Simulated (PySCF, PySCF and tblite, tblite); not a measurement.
# C6H9NS: a path driven as ring inversion, and NMR exchange, part 3 of 3

PySCF and tblite. Atoms count from 0. Earlier steps stand in the parts before.

## 17. Shieldings, end: PBE0/6-311G**

Job settings and geometry (Å):

```
{"job": {"kind": "nmr", "xc": "PBE0", "basis": "6-311G**", "pop": false}, "charge": 0, "multiplicity": 1}
N      3.830858     0.651011     0.172045
C      2.713426     0.559511    -0.049616
C      1.308866     0.413739    -0.322120
C      0.789887    -0.933290     0.183638
C     -0.671391    -1.152632    -0.201741
C     -1.591368    -0.106112     0.424143
C     -1.252625     1.297150    -0.050324
S      0.410156     1.802553     0.496293
H      1.143723     0.519874    -1.400875
H      1.407271    -1.728808    -0.242805
H      0.897930    -0.967032     1.270343
H     -0.978169    -2.146382     0.129101
H     -0.769759    -1.119109    -1.290519
H     -1.505975    -0.146579     1.512249
H     -2.627930    -0.326548     0.157636
H     -1.289004     1.370698    -1.138914
H     -1.928077     2.035500     0.379165
```

Output:

```text
coarse grid: 14784 points
cycle   1  E = -686.5249966624  dE =  1.051e+00  |g| = 5.010e-01  |ddm| = 3.448e+00
cycle   2  E = -686.3785083620  dE =  1.465e-01  |g| = 9.676e-01  |ddm| = 1.396e+00
cycle   3  E = -686.5814878313  dE = -2.030e-01  |g| = 1.502e-01  |ddm| = 9.282e-01
cycle   4  E = -686.5861026375  dE = -4.615e-03  |g| = 5.529e-02  |ddm| = 1.438e-01
cycle   5  E = -686.5867839104  dE = -6.813e-04  |g| = 1.161e-02  |ddm| = 6.032e-02
cycle   6  E = -686.5868173707  dE = -3.346e-05  |g| = 3.078e-03  |ddm| = 1.889e-02
cycle   7  E = -686.5868191902  dE = -1.819e-06  |g| = 1.059e-03  |ddm| = 4.004e-03
final grid: 138336 points
cycle   8  E = -686.5809099335  dE = -5.132e-05  |g| = 9.012e-03  |ddm| = 4.287e-02
cycle   9  E = -686.5808980558  dE =  1.188e-05  |g| = 1.115e-02  |ddm| = 1.686e-02
cycle  10  E = -686.5809279799  dE = -2.992e-05  |g| = 1.440e-03  |ddm| = 1.085e-02
cycle  11  E = -686.5809283605  dE = -3.806e-07  |g| = 7.312e-04  |ddm| = 1.957e-03
cycle  12  E = -686.5809284693  dE = -1.088e-07  |g| = 1.552e-04  |ddm| = 6.254e-04
cycle  13  E = -686.5809284743  dE = -5.036e-09  |g| = 4.162e-05  |ddm| = 1.467e-04
cycle  14  E = -686.5809284748  dE = -4.366e-10  |g| = 9.192e-06  |ddm| = 5.430e-05
converged SCF energy = -686.5809284748

GIAO shielding tensors (ppm)
atom      isotropic    diamagn.    paramagn.     s11        s22        s33       span
  0 N      -30.140     343.024    -373.164   -192.022   -182.278    283.880    475.902
  1 C       68.773     254.183    -185.410    -50.283    -42.059    298.660    348.942
  2 C      155.205     248.316     -93.111    149.791    154.931    160.894     11.103
  3 C      153.145     244.157     -91.012    141.642    156.751    161.042     19.399
  4 C      159.400     243.474     -84.074    155.457    160.107    162.635      7.179
  5 C      158.983     243.614     -84.631    146.306    160.173    170.470     24.164
  6 C      152.198     248.176     -95.979    144.118    151.684    160.790     16.672
  7 S      440.237    1052.263    -612.026    267.053    439.944    613.713    346.659
  8 H       28.660      28.811      -0.152     25.589     26.993     33.397      7.808
  9 H       29.760      29.990      -0.230     24.784     28.847     35.649     10.865
 10 H       30.069      29.877       0.192     27.260     28.753     34.195      6.934
 11 H       30.094      29.857       0.237     25.051     28.292     36.940     11.889
 12 H       30.791      30.385       0.405     27.248     28.997     36.127      8.879
 13 H       30.350      29.457       0.893     27.377     28.064     35.609      8.232
 14 H       30.136      29.447       0.689     25.309     28.007     37.091     11.782
 15 H       29.333      29.637      -0.305     24.447     28.293     35.258     10.811
 16 H       29.411      29.325       0.086     23.956     27.389     36.889     12.933
```

Wall time 29 s (1 thread of Arm Neoverse V1, shared host); peak memory 0.88 GiB.

This run: HOMO -6.89 eV, LUMO 0.08 eV; dipole 5.38 D.

## 18. Single-point energy, minimum 1: PBE0/6-311G**

Job settings and geometry (Å):

```
{"job": {"kind": "sp", "xc": "PBE0", "basis": "6-311G**", "pop": false}, "charge": 0, "multiplicity": 1}
N      2.025609     1.349389     1.702570
C      1.763834     0.850954     0.706554
C      1.395741     0.245533    -0.544256
C      0.820622    -1.169690    -0.371342
C     -0.703146    -1.162608    -0.214488
C     -1.161862     0.003368     0.659342
C     -1.124272     1.323911    -0.105144
S      0.195588     1.366338    -1.370273
H      2.272115     0.241969    -1.198258
H      1.092164    -1.774070    -1.238041
H      1.280658    -1.619584     0.512946
H     -1.017183    -2.109408     0.226185
H     -1.174786    -1.076633    -1.195899
H     -0.523157     0.065083     1.543200
H     -2.184777    -0.164948     1.001607
H     -2.042581     1.478234    -0.671793
H     -0.974156     2.169951     0.565985
```

Output:

```text
coarse grid: 14784 points
cycle   1  E = -686.5181598083  dE =  1.059e+00  |g| = 4.995e-01  |ddm| = 3.451e+00
cycle   2  E = -686.3728715162  dE =  1.453e-01  |g| = 9.609e-01  |ddm| = 1.303e+00
cycle   3  E = -686.5736813245  dE = -2.008e-01  |g| = 1.506e-01  |ddm| = 8.462e-01
cycle   4  E = -686.5781797346  dE = -4.498e-03  |g| = 5.923e-02  |ddm| = 1.453e-01
cycle   5  E = -686.5789660010  dE = -7.863e-04  |g| = 1.088e-02  |ddm| = 7.040e-02
cycle   6  E = -686.5789946396  dE = -2.864e-05  |g| = 3.263e-03  |ddm| = 2.033e-02
cycle   7  E = -686.5789966983  dE = -2.059e-06  |g| = 9.847e-04  |ddm| = 3.673e-03
final grid: 138336 points
cycle   8  E = -686.5732878390  dE = -5.508e-05  |g| = 9.141e-03  |ddm| = 5.092e-02
cycle   9  E = -686.5732744527  dE =  1.339e-05  |g| = 1.151e-02  |ddm| = 1.879e-02
cycle  10  E = -686.5733066501  dE = -3.220e-05  |g| = 1.050e-03  |ddm| = 1.257e-02
cycle  11  E = -686.5733068452  dE = -1.951e-07  |g| = 5.786e-04  |ddm| = 1.779e-03
cycle  12  E = -686.5733069104  dE = -6.513e-08  |g| = 1.649e-04  |ddm| = 4.821e-04
cycle  13  E = -686.5733069160  dE = -5.671e-09  |g| = 4.153e-05  |ddm| = 1.489e-04
cycle  14  E = -686.5733069165  dE = -4.200e-10  |g| = 8.761e-06  |ddm| = 4.958e-05
converged SCF energy = -686.5733069165
```

Run time: 15 s. Hardware: 1 thread of Arm Neoverse V1, shared host; peak memory 0.7 GiB.

In short: HOMO -6.81 eV, LUMO -0.02 eV; dipole 3.60 D.

Single-point energy, saddle of leg 2: PBE0/6-311G**:

Job settings and geometry (Å):

```
{"job": {"kind": "sp", "xc": "PBE0", "basis": "6-311G**", "pop": false}, "charge": 0, "multiplicity": 1}
N      3.195573     0.995435     1.235649
C      2.435822     0.682108     0.440330
C      1.435150     0.290280    -0.518016
C      0.803898    -1.044730    -0.093456
C     -0.706867    -1.115803    -0.280517
C     -1.390668    -0.057218     0.580539
C     -1.331767     1.303924    -0.081724
S      0.327266     1.778284    -0.708182
H      1.898343     0.208163    -1.505704
H      1.286965    -1.841764    -0.662978
H      1.024144    -1.216112     0.964608
H     -1.041404    -2.111240     0.015236
H     -0.970176    -0.967162    -1.330239
H     -0.911204    -0.021034     1.561740
H     -2.442901    -0.309057     0.730413
H     -1.986174     1.330125    -0.954834
H     -1.626001     2.095800     0.607135
```

Output:

```text
coarse grid: 14784 points
cycle   1  E = -686.5086998679  dE =  1.032e+00  |g| = 5.059e-01  |ddm| = 3.420e+00
cycle   2  E = -686.3532279358  dE =  1.555e-01  |g| = 9.891e-01  |ddm| = 1.393e+00
cycle   3  E = -686.5666266023  dE = -2.134e-01  |g| = 1.467e-01  |ddm| = 9.060e-01
cycle   4  E = -686.5710323428  dE = -4.406e-03  |g| = 5.485e-02  |ddm| = 1.417e-01
cycle   5  E = -686.5716984667  dE = -6.661e-04  |g| = 1.138e-02  |ddm| = 6.051e-02
cycle   6  E = -686.5717307964  dE = -3.233e-05  |g| = 3.020e-03  |ddm| = 2.007e-02
cycle   7  E = -686.5717325611  dE = -1.765e-06  |g| = 1.013e-03  |ddm| = 3.984e-03
final grid: 138336 points
cycle   8  E = -686.5662028434  dE = -5.824e-05  |g| = 9.498e-03  |ddm| = 4.906e-02
cycle   9  E = -686.5661894707  dE =  1.337e-05  |g| = 1.179e-02  |ddm| = 1.930e-02
cycle  10  E = -686.5662235180  dE = -3.405e-05  |g| = 9.646e-04  |ddm| = 1.242e-02
cycle  11  E = -686.5662237218  dE = -2.038e-07  |g| = 3.695e-04  |ddm| = 1.739e-03
cycle  12  E = -686.5662237418  dE = -1.998e-08  |g| = 2.216e-04  |ddm| = 4.238e-04
cycle  13  E = -686.5662237518  dE = -1.008e-08  |g| = 4.684e-05  |ddm| = 1.708e-04
cycle  14  E = -686.5662237524  dE = -5.284e-10  |g| = 8.072e-06  |ddm| = 5.651e-05
converged SCF energy = -686.5662237524
```

Wall time 15 s (1 thread of Arm Neoverse V1, shared host); peak memory 0.67 GiB.

In short: HOMO -6.70 eV, LUMO -0.06 eV; dipole 5.11 D.

## 19. Second level: PBE0/6-311G** + D3(BJ)

Job settings and geometry (Å):

```
{"job": {"smiles": "N#CC1CCCCS1", "charge": 0, "mult": 1, "motion": "ring", "what": "6-membered ring", "atoms": [2, 3, 4, 5, 6, 7], "ring": [2, 3, 4, 5, 6, 7], "study": "path", "level": {"kind": "nmr", "xc": "PBE0", "basis": "6-311G**", "wide": true}, "fields": [60, 400, 600], "first": 2, "seed": 290, "kind": "pathvar"}, "charge": 0, "multiplicity": 1}
N      2.330377     0.983466     1.674612
C      1.945809     0.661007     0.646584
C      1.406033     0.284063    -0.630818
C      0.698463    -1.071158    -0.588508
C     -0.442330    -1.092020     0.428210
C     -1.536227    -0.083005     0.082063
C     -1.017114     1.344859     0.112114
S      0.246861     1.610405    -1.170226
H      2.205961     0.288384    -1.376900
H      0.308821    -1.284806    -1.586589
H      1.431013    -1.841891    -0.333688
H     -0.045680    -0.870862     1.422788
H     -0.873099    -2.094748     0.454535
H     -2.353306    -0.172944     0.801767
H     -1.934961    -0.299951    -0.912015
H     -1.806654     2.061168    -0.111121
H     -0.570965     1.590062     1.077281
```

Output:

```text
stationary points (kcal/mol above the start)
  n  kind          group   xTB      DFT    lowest mode
  0  minimum      C1       0.00     0.00      99.2
  1  saddle       C1       9.68    10.94    -160.2
  2  intermediate C1       4.42     5.92      94.4
  3  saddle       C1       9.04    10.99     -92.5
  4  minimum      C1       2.12     1.73      90.2

GFN2-xTB energies: T/K, barrier G, reaction G (kcal/mol), k forward, k back (1/s)
 150.00     9.41     1.98     0.0534       40.6
 200.00     9.44     1.96        165   2.31e+04
 250.00     9.49     1.95   2.02e+04   1.03e+06
 298.15     9.55     1.94   4.47e+05   1.18e+07
 350.00     9.64     1.92   4.81e+06   7.62e+07
 400.00     9.75     1.91   2.64e+07    2.9e+08
 500.00     9.99     1.88   2.83e+08   1.87e+09

PBE0/pcSseg-1 + D3(BJ) energies: T/K, barrier G, reaction G (kcal/mol), k forward, k back (1/s)
 150.00    10.88     1.87   0.000235      0.126
 200.00    10.92     1.86        2.6        281
 250.00    10.98     1.85        699   2.88e+04
 298.15    11.05     1.83    2.6e+04   5.74e+05
 350.00    11.15     1.82   4.19e+05   5.72e+06
 400.00    11.26     1.80   3.09e+06   2.98e+07
 500.00    11.52     1.77   5.04e+07      3e+08

PBE0/6-311G** + D3(BJ) energies: T/K, barrier G, reaction G (kcal/mol), k forward, k back (1/s)
 150.00    10.76     1.59   0.000377     0.0776
 200.00    10.80     1.57       3.71        195
 250.00    10.86     1.56        929   2.15e+04
 298.15    10.94     1.55    3.3e+04   4.49e+05
 350.00    11.03     1.53   5.14e+05   4.65e+06
 400.00    11.14     1.52   3.69e+06   2.49e+07
 500.00    11.40     1.49   5.81e+07    2.6e+08
```

Run time: 4.4 min. Hardware: 1 thread of Arm Neoverse V1, shared host; peak memory 0.88 GiB. This counts the runs that the step sums up.

Barriers by level (kcal/mol; entropies in cal/(mol K)). Zero-point and thermal terms come from xTB in every row. ΔG‡ leaves symmetry out; the rate counts one path and all 2 saddles; effective ΔG‡, where given, is the barrier that would give that rate by Eyring's equation alone:

| level | ΔE‡ | with zero-point | ΔH‡ | ΔS‡ | ΔG‡ (298 K) | ΔE of reaction | k at 298 K (1/s) | effective ΔG‡ |
| --- | --- | --- | --- | --- | --- | --- | --- | --- |
| GFN2-xTB | 9.68 | 9.45 | 9.20 | -1.2 | 9.55 | 2.12 | 4.5e+05 | 9.74 |
| PBE0/pcSseg-1 + D3(BJ) | 11.11 | 10.88 | 10.59 | -1.6 | 11.05 | 2.02 | 2.6e+04 | 11.43 |
| PBE0/6-311G** + D3(BJ) | 10.99 | 10.77 | 10.47 | -1.6 | 10.94 | 1.73 | 3.3e+04 | 11.29 |

## 20. Results

This closing draws on all 3 parts.

| quantity | value |
| --- | --- |
| barrier (PBE0/pcSseg-1 + D3(BJ)) | ΔE‡ 11.1, ΔG‡(298 K) 11.1 kcal/mol |
| barrier (GFN2-xTB) | ΔE‡ 9.7 kcal/mol |
| rate at 298 K | 2.6e+04 s⁻¹ |
| end of the path | 2.0 kcal/mol from the start |
| stages that failed or stayed incomplete | 1 |

**Reading.** DFT puts the top 11.1 kcal/mol above the start (xTB: 9.7); the rate from the DFT barrier is 2.6e+04 s⁻¹ at 298 K. An error of 1.4 kcal/mol changes that rate tenfold. It was not proven that each saddle links the two ends. PBE0/6-311G** + D3(BJ) moves the barrier from 11.1 to 11.0 kcal/mol.
